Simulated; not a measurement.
**W2SeS3: what a guessed cell relaxes into**

The task: take a trial cell of W2SeS3 to zero force and stress.

Program: an electronic-structure code. Level of theory: DFT PBE, scalar-relativistic, plane waves, PAW. These are calculated values, not measurements.

1 further run of the same task is left out (set aside as unsound or not needed). Runs told in other sessions of the task aren't counted.

## Step 1: The structure to begin with

The structure is hexagonal, space group P-6m2 (No. 187). Conventional cell: a = 5.950 Å, b = 5.950 Å, c = 4.694 Å, α = 90.00°, β = 90.00°, γ = 120.00°. Around W (site symmetry -6m2) lie 2 W at 2.35 Å. Around Se (site symmetry -6m2) lie 6 S at 2.70 Å. S (site symmetry mm2) is surrounded by 2 S at 2.32 Å.

As a file:

```cif
data_structure
_symmetry_space_group_name_H-M 'P-6m2'
_symmetry_Int_Tables_number 187
_cell_length_a 5.9500
_cell_length_b 5.9500
_cell_length_c 4.6945
_cell_angle_alpha 90.000
_cell_angle_beta 90.000
_cell_angle_gamma 120.000
_cell_volume 143.93
loop_
_atom_site_label
_atom_site_type_symbol
_atom_site_symmetry_multiplicity
_atom_site_Wyckoff_symbol
_atom_site_fract_x
_atom_site_fract_y
_atom_site_fract_z
_atom_site_occupancy
W1 W 1 d 0.33333 0.66667 0.50000 1
W2 W 1 c 0.33333 0.66667 0.00000 1
Se1 Se 1 b 0.00000 0.00000 0.50000 1
S1 S 3 j 0.86989 0.13011 0.00000 1
```

A structure generator made this guess: random cell by space group and Wyckoff sites (P-6m2, No. 187). Its size is a rough estimate.

## Step 2: Probe: one point on a coarse mesh

Input file input.yaml:

```yaml
crystal:
  lattice:
    - [5.9500046, 0.0, 0.0]
    - [-2.9750023, 5.15285514, 0.0]
    - [0.0, 0.0, 4.69446168]
  atoms:
    - { symbol: W, position: [0.66666667, 0.33333333, 0.5] }
    - { symbol: W, position: [0.66666667, 0.33333333, 0.0] }
    - { symbol: Se, position: [0.33333333, 0.66666667, 0.5] }
    - { symbol: S, position: [0.20322401, 0.79677599, 0.0] }
    - { symbol: S, position: [0.20322401, 0.40644802, 0.0] }
    - { symbol: S, position: [0.59355198, 0.79677599, 0.0] }
basis:
  ecutwfc: 420
kpoints:
  mp_grid: { grid: [3, 3, 4] }
hamiltonian:
  xc: pbe
scf:
  occupations: { method: gaussian, width: 0.1 }
  lower_state_search: "off"
output:
  forces: true
  stress: true
  eigenvalues: true
```

On the command line:

```bash
$ dft run input.yaml --threads 1 --pin off --max-ram 2560MiB --backend cpu --events-out ev --progress --plain --runs-dir out
```

The log of the run, cut to the lines that bear on the results:

```text
Warning: RAYON_NUM_THREADS=1 ignored (pool sized by the plan → 1); use --threads N
[...]
Pseudopotentials: kind: paw
Pseudopotential: W, paw, valence charge 14, recommended cutoff 420 eV (normal), W.paw
Pseudopotential: Se, paw, valence charge 16, recommended cutoff 420 eV (normal), Se.paw
Pseudopotential: S, paw, valence charge 6, recommended cutoff 420 eV (normal), S.paw
Functional definition: PBE
[...]
Crystal: 6 atoms, lattice volume = 143.930 Å³
Basis set: ecut = 420 eV, 2799 PW (Γ), exchange–correlation on 80×80×64 points (8 copies of the dense FFT grid, shifted against one another)
Bands: 38, of which v1, the nominal top of the filled ones, is band 31 counted from 1 (30 counted from 0)
Symmetry: 12 space group operations
[...]
SCF converged after 11 iterations
Free energy (F): -28933.416636 eV
[...]
E sigma→0 (E₀):  -28933.406879 eV
Entropy (-TS):   -0.019515 eV (-3.252 meV/atom)
Fermi energy:    8.258057 eV
[...]
--- Forces (eV/Å), atoms counted from 1 ---
  atom   1  W      0.00000000     0.00000000     0.00000000
  atom   2  W      0.00000000     0.00000000     0.00000000
  atom   3  Se     0.00000000    -0.00000000     0.00000000
  atom   4  S     -1.27497019     0.73610438     0.00000000
  atom   5  S      0.00000000    -1.47220876     0.00000000
  atom   6  S      1.27497019     0.73610438     0.00000000
[...]
--- Stress (GPa, compression-positive) ---
       -6.839017       0.000000       0.000000
        0.000000      -6.839017       0.000000
        0.000000       0.000000       5.742952
  P = ⅓ Tr σ = -2.6450 GPa (-26.450 kbar)
--- Band table (eV; the first three rows and the last of 9) ---
[...]
```

Run time: 5.5 s. Hardware: 1 thread of Arm Neoverse V1, shared host; peak memory 0.35 GiB.

The probe gives pressure -2.6 GPa, largest force 1.47 eV/Å, gap on this mesh none (metal). A guess like this is first relaxed loosely on the coarse mesh.

(Part 1 of 3 ends here.)
